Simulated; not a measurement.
# Si23BHO48 defect cell: relaxing the atoms and phonons, part 2 of 2

Aim: for Si23BHO48 defect cell, 2 runs in a chain (relaxing the atoms and phonons).

DFT r2SCAN, scalar-relativistic, plane waves, PAW. The steps go on from the part before.

## 3. Phonons

It takes the final geometry of step 2.

File input.yaml:

```yaml
crystal:
  lattice:
    - [9.8316, 0.0, 0.0]
    - [-4.9158, 8.51441536, 0.0]
    - [0.0, 0.0, 10.8182]
  atoms:
    - { symbol: H, position: [0.4277102291, 0.9491451391, 0.0888914415] }
    - { symbol: O, position: [0.3194036325, 0.8700786493, 0.1020057408] }
    - { symbol: B, position: [0.2467374469, 0.0387221907, 0.1891953399] }
    - { symbol: Si, position: [0.2399460294, 0.7334805623, -0.0032377127] }
    - { symbol: O, position: [0.4013764047, 0.1366744034, 0.2242980325] }
    - { symbol: O, position: [0.635878393, 0.9272916939, 0.2767867379] }
    - { symbol: O, position: [0.4292155525, 0.6345773724, 0.224853776] }
    - { symbol: O, position: [0.3691959175, 0.7891230965, 0.3967060383] }
    - { symbol: O, position: [0.2047252131, 0.5695231502, 0.0581502146] }
    - { symbol: Si, position: [0.5024574666, 0.762855571, 0.334705904] }
    - { symbol: O, position: [0.361802383, 0.7856620974, 0.8824452239] }
    - { symbol: O, position: [0.6978879726, 0.0695750635, 0.063592712] }
    - { symbol: O, position: [0.1415396266, 0.9342616985, 0.2721910467] }
    - { symbol: Si, position: [0.2653468442, 0.5003546166, 0.1671414756] }
    - { symbol: Si, position: [0.7652390984, -0.0001736159, 0.1680771269] }
    - { symbol: O, position: [0.1943817617, 0.0671497174, 0.0793045487] }
    - { symbol: O, position: [0.0761697357, 0.7125898399, 0.9473666957] }
    - { symbol: O, position: [0.5733695885, 0.2025889272, 0.939286152] }
    - { symbol: O, position: [0.5702343452, 0.7049014983, 0.9401446997] }
    - { symbol: Si, position: [0.0069933746, 0.7716114823, 0.329054837] }
    - { symbol: O, position: [0.9286302524, 0.6376553374, 0.2234665015] }
    - { symbol: O, position: [0.1349337849, 0.4301183902, 0.2758212802] }
    - { symbol: Si, position: [0.5015302942, 0.7622310835, 0.8285626117] }
    - { symbol: Si, position: [0.735500847, 0.2345616788, 0.0010327126] }
    - { symbol: Si, position: [0.2338959564, 0.7309255878, 0.5002019685] }
    - { symbol: Si, position: [0.4934532456, 0.263257706, 0.3325201004] }
    - { symbol: O, position: [0.0759988645, 0.7076316974, 0.4360236393] }
    - { symbol: O, position: [0.7920967842, 0.8662720181, 0.1064493988] }
    - { symbol: O, position: [0.5677297572, 0.197113683, 0.4336926316] }
    - { symbol: O, position: [0.577477114, 0.7034714324, 0.4395089371] }
    - { symbol: O, position: [0.2921434297, 0.3648392454, 0.1095209364] }
    - { symbol: Si, position: [0.7325362192, 0.7330026676, 0.0002426046] }
    - { symbol: O, position: [0.7942588627, 0.3669126832, 0.1073028634] }
    - { symbol: O, position: [0.6374329551, 0.9264060434, 0.7730846066] }
    - { symbol: O, position: [0.9280191003, 0.1373767752, 0.2239724042] }
    - { symbol: Si, position: [-0.0009437133, 0.7617443395, 0.8364535283] }
    - { symbol: Si, position: [0.229938301, 0.2259849731, 0.0079521771] }
    - { symbol: Si, position: [0.4960509086, 0.2597859176, 0.8343427714] }
    - { symbol: O, position: [0.1296700067, 0.9227213069, 0.7727746236] }
    - { symbol: O, position: [0.6335352402, 0.4238408612, 0.2744320173] }
    - { symbol: O, position: [0.2912256947, 0.8613579673, 0.6083502277] }
    - { symbol: O, position: [0.3701067227, 0.3013054748, 0.4001844195] }
    - { symbol: O, position: [0.2010162256, 0.5672040223, 0.5616783577] }
    - { symbol: O, position: [0.3596660157, 0.2789430916, 0.899453868] }
    - { symbol: Si, position: [0.729823765, 0.2304172108, 0.4978882228] }
    - { symbol: O, position: [0.4243131556, 0.1299160981, 0.7257385998] }
    - { symbol: Si, position: [0.7653280889, 0.5005866604, 0.1675237107] }
    - { symbol: O, position: [0.8654669682, 0.2941890524, 0.3932567864] }
    - { symbol: O, position: [0.7057639947, 0.0693530962, 0.5572592438] }
    - { symbol: O, position: [0.4318129807, 0.6314645174, 0.7205926227] }
    - { symbol: O, position: [0.8679422246, 0.2905023805, 0.8955181968] }
    - { symbol: O, position: [0.87258971, 0.7980985356, 0.391382366] }
    - { symbol: O, position: [0.7028656521, 0.570664377, 0.0605626059] }
    - { symbol: O, position: [0.2041617425, 0.0677383166, 0.5574616534] }
    - { symbol: O, position: [0.8634088628, 0.7900246856, 0.8926333861] }
    - { symbol: Si, position: [-3.42949e-05, 0.2668194921, 0.3335570294] }
    - { symbol: O, position: [0.1384542438, 0.4289614902, 0.7812711547] }
    - { symbol: Si, position: [0.2621110535, -0.004509091, 0.6660767669] }
    - { symbol: Si, position: [0.7414859138, 0.73664526, 0.4991682638] }
    - { symbol: Si, position: [0.2319821442, 0.232015694, 0.5021933248] }
    - { symbol: O, position: [0.069636009, 0.1981501079, 0.9432915815] }
    - { symbol: O, position: [0.9254561919, 0.6234437665, 0.7337365716] }
    - { symbol: Si, position: [0.2635985386, 0.4973121727, 0.6688040017] }
    - { symbol: Si, position: [0.002825429, 0.2634416536, 0.8360443607] }
    - { symbol: Si, position: [0.7685687091, 0.0010983091, 0.6652157976] }
    - { symbol: O, position: [0.6267233223, 0.4242396499, 0.7743556713] }
    - { symbol: O, position: [0.071346505, 0.2042402226, 0.4392731194] }
    - { symbol: O, position: [0.7993242131, 0.8684661557, 0.6063693495] }
    - { symbol: O, position: [0.9302173514, 0.1373724026, 0.7245554646] }
    - { symbol: O, position: [0.2849847841, 0.3574772723, 0.6133058729] }
    - { symbol: O, position: [0.7836301117, 0.3583419565, 0.6079618726] }
    - { symbol: O, position: [0.7140997354, 0.5757600153, 0.5607171625] }
    - { symbol: Si, position: [0.7626102689, 0.4960350017, 0.6694618815] }
scf:
  occupations: { method: fixed }
output:
  stress: false
  eigenvalues: true
kpoints:
  mp_grid: { grid: [1, 1, 1] }
hamiltonian:
  xc: r2scan
phonons:
  supercell: [1, 1, 1]
  displaced_sites: [0, 1]
  amplitude: 0.01
```

Started as:

```console
> dft run input.yaml --threads 8 --pin off --max-ram 16384MiB --backend cpu --events-out ev --progress --plain --runs-dir out
```

The program printed:

```text
Warning: RAYON_NUM_THREADS=8 ignored (pool sized by the plan → 8); use --threads N
Engine: dft, x86_64-unknown-linux-gnu
Pseudopotentials: kind: paw
Pseudopotential: H, paw, valence charge 1, recommended cutoff 500 eV (meta_gga), H.paw
Pseudopotential: O, paw, valence charge 6, recommended cutoff 500 eV (meta_gga), O.paw
Pseudopotential: B, paw, valence charge 3, recommended cutoff 500 eV (meta_gga), B.paw
Pseudopotential: Si, paw, valence charge 4, recommended cutoff 500 eV (meta_gga), Si.paw
Functional definition: r2SCAN
  parameter k0 = 0.174
  parameter k1 = 0.065
  parameter a1 = 4.9479
  exchange = r2scan_x(k0 = k0, k1 = k1, a1 = a1)
  correlation = r2scan_c
Crystal: 73 atoms, lattice volume = 905.595 Å³
Basis set: ecut = 500 eV, 22965 PW (Γ), exchange–correlation on 360×360×400 points (125 copies of the dense FFT grid, shifted against one another)
Bands: 265, of which v1, the nominal top of the filled ones, is band 192 counted from 1 (191 counted from 0)
Symmetry: 1 space group operations
k-points: 1
Non-local potential: H, projectors of the file, l = 0: 2, l = 1: 1
Non-local potential: O, projectors of the file, l = 0: 2, l = 1: 2, l = 2: 1
Non-local potential: B, projectors of the file, l = 0: 2, l = 1: 2, l = 2: 1
Non-local potential: Si, projectors of the file, l = 0: 2, l = 1: 2, l = 2: 2
PAW form: soft (Blöchl's): semilocal exchange-correlation on the pseudo side does not see the compensation charge
PAW frozen core: O, regenerated for the run's functional (the file was generated under x = pbe(κ = 0.804, μ = 0.2195149727645171), c = pbe(β = 0.06672455060314922))
PAW frozen core: B, regenerated for the run's functional (the file was generated under x = pbe(κ = 0.804, μ = 0.2195149727645171), c = pbe(β = 0.06672455060314922))
PAW frozen core: Si, regenerated for the run's functional (the file was generated under x = pbe(κ = 0.804, μ = 0.2195149727645171), c = pbe(β = 0.06672455060314922))
PAW one-centre angular grid: H, 302 points (default); XC on 160 Gauss nodes
PAW one-centre angular grid: O, 302 points (default); XC on 160 Gauss nodes
PAW one-centre angular grid: B, 302 points (default); XC on 160 Gauss nodes
PAW one-centre angular grid: Si, 302 points (default); XC on 160 Gauss nodes
Initial density: superposition of atomic densities (neutral atoms: chi_scale 0, normalization atom), corrected by the library's trained network
Initial wavefunctions: pseudopotential atomic-orbital guess
Functional: x = r2scan, c = r2scan; τ floored in thin density (d = 2e-4 eV/Å³)
SCF iter   1: F=—  HF=-42251.931725 eV  |F-HF|=—  |Δ(HF+E_count)|=         —  Δρ=7.07e-3  dr2=4.51e-1  dr2_τ=6.42e0  ethr=1.77e-3  ⟨swp⟩=5.0  Hψ=1069  notcnv=0  defer=70
preconditioner: auto → Resta (q_TF=auto, 2.365 Å⁻¹)  ε∞=2.8  [insulator: Δε(μ)=6.443 eV  Ē_g=18.213 eV  n_scr=212 (ndim 8)  ℏωp=24.2 eV  f_vac=0.111  ε∞_Penn≈2.8]
SCF iter   2: F=—  HF=-42253.923576 eV  |F-HF|=—  |Δ(HF+E_count)|=    1.99e0  Δρ=4.73e-3  dr2=1.44e-1  dr2_τ=9.50e-3  ethr=1.17e-4  ⟨swp⟩=3.0  Hψ=505  notcnv=0  defer=71
SCF iter   3: F=—  HF=-42253.899484 eV  |F-HF|=—  |Δ(HF+E_count)|=   2.41e-2  Δρ=6.09e-4  dr2=2.06e-3  dr2_τ=1.31e-3  ethr=3.74e-5  ⟨swp⟩=2.0  Hψ=345  notcnv=0  defer=71
SCF iter   4: F=—  HF=-42253.900087 eV  |F-HF|=—  |Δ(HF+E_count)|=   6.03e-4  Δρ=2.55e-4  dr2=3.36e-4  dr2_τ=4.42e-5  ethr=5.37e-7  ⟨swp⟩=2.0  Hψ=393  notcnv=0  defer=71
SCF iter   5: F=—  HF=-42253.900112 eV  |F-HF|=—  |Δ(HF+E_count)|=   2.52e-5  Δρ=1.03e-4  dr2=6.74e-5  dr2_τ=1.08e-5  ethr=8.75e-8  ⟨swp⟩=2.0  Hψ=391  notcnv=0  defer=70
SCF iter   6: F=—  HF=-42253.900118 eV  |F-HF|=—  |Δ(HF+E_count)|=   5.64e-6  Δρ=3.44e-5  dr2=1.09e-5  dr2_τ=3.87e-7  ethr=1.76e-8  ⟨swp⟩=2.0  Hψ=368  notcnv=0  defer=70
SCF iter   7: F=—  HF=-42253.901204 eV  |F-HF|=—  |Δ(HF+E_count)|=   1.09e-3  Δρ=8.98e-6  dr2=6.34e-7  dr2_τ=6.73e-8  ethr=2.84e-9  ⟨swp⟩=2.0  Hψ=451  notcnv=0  defer=69
SCF iter   8: F=—  HF=-42253.901204 eV  |F-HF|=—  |Δ(HF+E_count)|=   1.59e-7  Δρ=3.92e-6  dr2=1.04e-7  dr2_τ=1.21e-8  ethr=1.65e-10  ⟨swp⟩=2.0  Hψ=391  notcnv=0  defer=69
SCF iter   9: F=—  HF=-42253.901204 eV  |F-HF|=—  |Δ(HF+E_count)|=   1.65e-8  Δρ=8.13e-7  dr2=4.37e-9  dr2_τ=6.49e-10  ethr=2.70e-11  ⟨swp⟩=2.0  Hψ=388  notcnv=0  defer=69
SCF iter  10: F=-42253.901204 eV  HF=-42253.901204 eV  |F-HF|=7.28e-11  |Δ(HF+E_count)|=   2.12e-9  Δρ=1.83e-7  dr2=2.79e-10  dr2_τ=3.15e-11  ethr=1.00e-12  ⟨swp⟩=19.0  Hψ=2040  notcnv=0
SCF 1 converged in 10 iterations: F = -42253.901204 eV  dr2 = 2.79e-10
[... 6 lines left out ...]
SCF 2 converged in 2 iterations: F = -42253.901204 eV  dr2 = 7.74e-11
[... 10 lines left out ...]
SCF 3 converged in 8 iterations: F = -42253.899757 eV  dr2 = 5.17e-11
[... 8 lines left out ...]
SCF 4 converged in 6 iterations: F = -42253.899772 eV  dr2 = 8.44e-12
[... 10 lines left out ...]
SCF 5 converged in 8 iterations: F = -42253.898990 eV  dr2 = 4.46e-11
[... 8 lines left out ...]
SCF 6 converged in 6 iterations: F = -42253.899070 eV  dr2 = 7.57e-12
[... 2 lines left out ...]
eigensolver tolerance schedule calibrated: the retry pair's looser diagonalisation under-reported the residual by θ = 0.51 (0.11/decade); ethr = c·dr2/N_el runs at the constant in force after the calibration composes with the one it found (an armed cap, an earlier calibration), c = 8.8e-2
[... 8 lines left out ...]
SCF 7 converged in 8 iterations: F = -42253.900225 eV  dr2 = 4.61e-11
[... 7 lines left out ...]
SCF 8 converged in 5 iterations: F = -42253.900294 eV  dr2 = 8.07e-11
[... 9 lines left out ...]
SCF 9 converged in 8 iterations: F = -42253.900002 eV  dr2 = 2.87e-11
[... 7 lines left out ...]
SCF 10 converged in 5 iterations: F = -42253.899973 eV  dr2 = 3.37e-11
[... 10 lines left out ...]
SCF 11 converged in 8 iterations: F = -42253.899928 eV  dr2 = 2.27e-11
[... 7 lines left out ...]
SCF 12 converged in 5 iterations: F = -42253.899897 eV  dr2 = 2.99e-11
[... 9 lines left out ...]
SCF 13 converged in 7 iterations: F = -42253.901066 eV  dr2 = 6.67e-11
[... 7 lines left out ...]
SCF 14 converged in 5 iterations: F = -42253.901057 eV  dr2 = 2.05e-11
SCF converged after 2 iterations
Free energy (F): -42253.901204 eV
Harris-Foulkes:  -42253.901204 eV  (|F-HF|=7.28e-11)
Internal energy: -42253.901204 eV  (E = F + TS)
E sigma→0 (E₀):  -42253.901204 eV
Fermi energy:    2.173512 eV
--- Per-component energies (eV) ---
  E_band       = -1957.559682
  E_kinetic    = 9736.112893
  E_local      = -23667.198900  (includes V_loc(G=0)·N_el)
  E_nonlocal   = 2822.448870
  E_hartree    = 8508.598580
  E_xc         = -4788.860741
  E_vxc        = -6356.655390  (∫ρ·V_xc dr)
  E_paw        = -19765.729894  (= ΣΔE_a)
  E_vpaw       = -1909.101004  (= ΣTr[D̂ρ^β])
  E_aug_tail   = 0.050324  (compensation charges beyond the density's cutoff)
  E_vtau       = 399.586136  (kinetic-family band-sum trace: ∫τ·v_τ [+ j·A + Jᵃ·Aᵃ] dr)
  E_ewald      = -15096.012771
  E_core_change = -3.309565  (= ΣΔE_core)
  E_smearing   = -0.000000  (= −TS)
  E_closure    = 0.000000  (closes the sum)
  Σ components = -42253.901204   (vs F -42253.901204, Δ=0.00e0)
--- Forces (eV/Å), atoms counted from 1 ---
  atom   1  H      0.00033147     0.00043884     0.00012104
  atom   2  O      0.00030466    -0.00378225    -0.00372277
  atom   3  B      0.00238700    -0.00081217     0.00319757
  atom   4  Si     0.00071897     0.00075294     0.00283144
  atom   5  O     -0.00102477     0.00115358    -0.00042358
  atom   6  O      0.00024754     0.00070546    -0.00113337
  atom   7  O      0.00020651    -0.00033513    -0.00016058
  atom   8  O     -0.00095978     0.00009099    -0.00053557
  atom   9  O      0.00040899    -0.00271316     0.00189571
  atom  10  Si    -0.00001481    -0.00147877     0.00112881
  atom  11  O      0.00133282     0.00182820     0.00099679
  atom  12  O      0.00157627    -0.00005291     0.00099599
  atom  13  O      0.00079834     0.00047803    -0.00126795
  atom  14  Si     0.00004711     0.00177447    -0.00091252
  atom  15  Si    -0.00099548     0.00071732    -0.00083297
  atom  16  O     -0.00145862    -0.00059703     0.00031864
  atom  17  O     -0.00310307    -0.00088315    -0.00167552
  atom  18  O      0.00083749    -0.00052562     0.00040237
  atom  19  O      0.00062435     0.00085490     0.00110831
  atom  20  Si     0.00036480     0.00053813    -0.00115637
  atom  21  O      0.00107741     0.00134030     0.00034568
  atom  22  O     -0.00005559     0.00039847    -0.00050099
  atom  23  Si    -0.00175269    -0.00029327    -0.00027011
  atom  24  Si    -0.00076849    -0.00035359    -0.00041845
  atom  25  Si     0.00105127     0.00068831     0.00015378
  atom  26  Si    -0.00114418     0.00045739    -0.00059331
  atom  27  O     -0.00003736     0.00039628    -0.00156983
  atom  28  O      0.00002905     0.00022675     0.00001053
  atom  29  O      0.00029732     0.00009253    -0.00080004
  atom  30  O      0.00083015    -0.00027961     0.00049502
  atom  31  O      0.00042814     0.00015393    -0.00031116
  atom  32  Si    -0.00031710    -0.00070662    -0.00064065
  atom  33  O     -0.00010185    -0.00024463     0.00065401
  atom  34  O      0.00057651     0.00008747    -0.00080455
  atom  35  O      0.00025104     0.00029250     0.00010206
  atom  36  Si     0.00129001    -0.00047987     0.00084687
  atom  37  Si    -0.00036321     0.00168191     0.00013521
  atom  38  Si     0.00067036    -0.00034649    -0.00005951
  atom  39  O     -0.00046613    -0.00009579    -0.00040880
  atom  40  O      0.00026706     0.00043710    -0.00042962
  atom  41  O      0.00049268    -0.00058834     0.00020585
  atom  42  O     -0.00097358     0.00101229     0.00086976
  atom  43  O     -0.00061912     0.00026456    -0.00008109
  atom  44  O     -0.00067632    -0.00070677     0.00150360
  atom  45  Si    -0.00034438    -0.00048740     0.00058537
  atom  46  O     -0.00042980    -0.00004974     0.00025420
  atom  47  Si     0.00028010     0.00000788     0.00068611
  atom  48  O      0.00065592    -0.00007084    -0.00033891
  atom  49  O      0.00013868    -0.00056495     0.00005823
  atom  50  O     -0.00017814    -0.00028704    -0.00052068
  atom  51  O      0.00024211    -0.00029666    -0.00010703
  atom  52  O     -0.00016978    -0.00029404    -0.00005700
  atom  53  O     -0.00035460     0.00036739    -0.00053240
  atom  54  O     -0.00043661    -0.00029650     0.00030630
  atom  55  O     -0.00015189     0.00035593     0.00047866
  atom  56  Si    -0.00054712     0.00028241     0.00052025
  atom  57  O      0.00015660    -0.00047631    -0.00013932
  atom  58  Si     0.00033085    -0.00041163     0.00020189
  atom  59  Si    -0.00141993    -0.00024278     0.00082527
  atom  60  Si     0.00085137     0.00078023    -0.00016873
  atom  61  O      0.00019213    -0.00028185     0.00029060
  atom  62  O     -0.00050060     0.00005469    -0.00028860
  atom  63  Si     0.00028121    -0.00015280     0.00014849
  atom  64  Si    -0.00060876     0.00103579     0.00010301
  atom  65  Si    -0.00024179     0.00012885     0.00022391
  atom  66  O     -0.00026949    -0.00001785    -0.00050364
  atom  67  O     -0.00064275     0.00022729    -0.00039096
  atom  68  O      0.00019819    -0.00033762    -0.00008914
  atom  69  O     -0.00011252    -0.00018750    -0.00051311
  atom  70  O     -0.00035673    -0.00021655    -0.00047067
  atom  71  O     -0.00002159    -0.00040206    -0.00066096
  atom  72  O      0.00039132     0.00026805    -0.00005729
  atom  73  Si     0.00044223    -0.00003682     0.00055862
  max |Σ_I F_I| component: 1.49e-5 eV/Å
--- Band table (eV) ---
[... 1 line left out ...]
--- Phonons: 12 displaced members + reference (amplitude 0.01 Å, Σ member SCF iterations 79) ---
  symmetry images taken by strict's conditions (phonons.symmetry_images: auto; settled by no image being taken that strict refuses)
  force constants formed among 2 of 73 sites (H 0, O 1); the other 71 at rest. The modes move the named sites alone.
  the frequencies, the zero-point energy and the sums are of the block with the acoustic sum rule laid on its rows. Row sums over every site: 2.1e-4 eV/Å² at the most
  transpose residual: 2.6e-3 eV/Å²
  largest component of a force at the reference: 3.8e-3 eV/Å on a named site, 3.2e-3 eV/Å on a site at rest
  frequencies among the named sites at Γ of the cell (cm⁻¹): 245.98 261.08 414.32 732.79 919.78 3764.24
  unstable modes among the named sites: 0
  frequencies as built, with no sum rule (cm⁻¹): 245.98 261.08 414.36 732.79 919.78 3764.24
  zero-point energy: 0.392917 eV/cell   skipped modes (ω ≤ 0): 0
  not written: the harmonic force-constant file, the file of eigenvectors (these modes' are written with the force constants), the density of states and the dispersion, which are of every site
```

It took 96 s on 8 threads of AMD EPYC 9R45 (Zen 5), shared host; peak memory 4 GiB.

## 4. The runs side by side

The summary covers parts 1 to 2.

| step | energy (eV) | gap on the mesh (eV) | time |
| --- | --- | --- | --- |
| 2 | -42253.901 | 6.41 | 1.7 min |

```
            quantity                               value
local modes (step 3)  246, 261, 414, 733, 920, 3764 cm⁻¹
```

**Reading.** The modes of step 3 move 2 of the 73 atoms alone, the rest held, so they are local, harmonic estimates and the soft ones are least sound.

The gaps are Kohn-Sham values of a semilocal functional, not quasiparticle or optical gaps. Such gaps usually fall short of the measured ones.
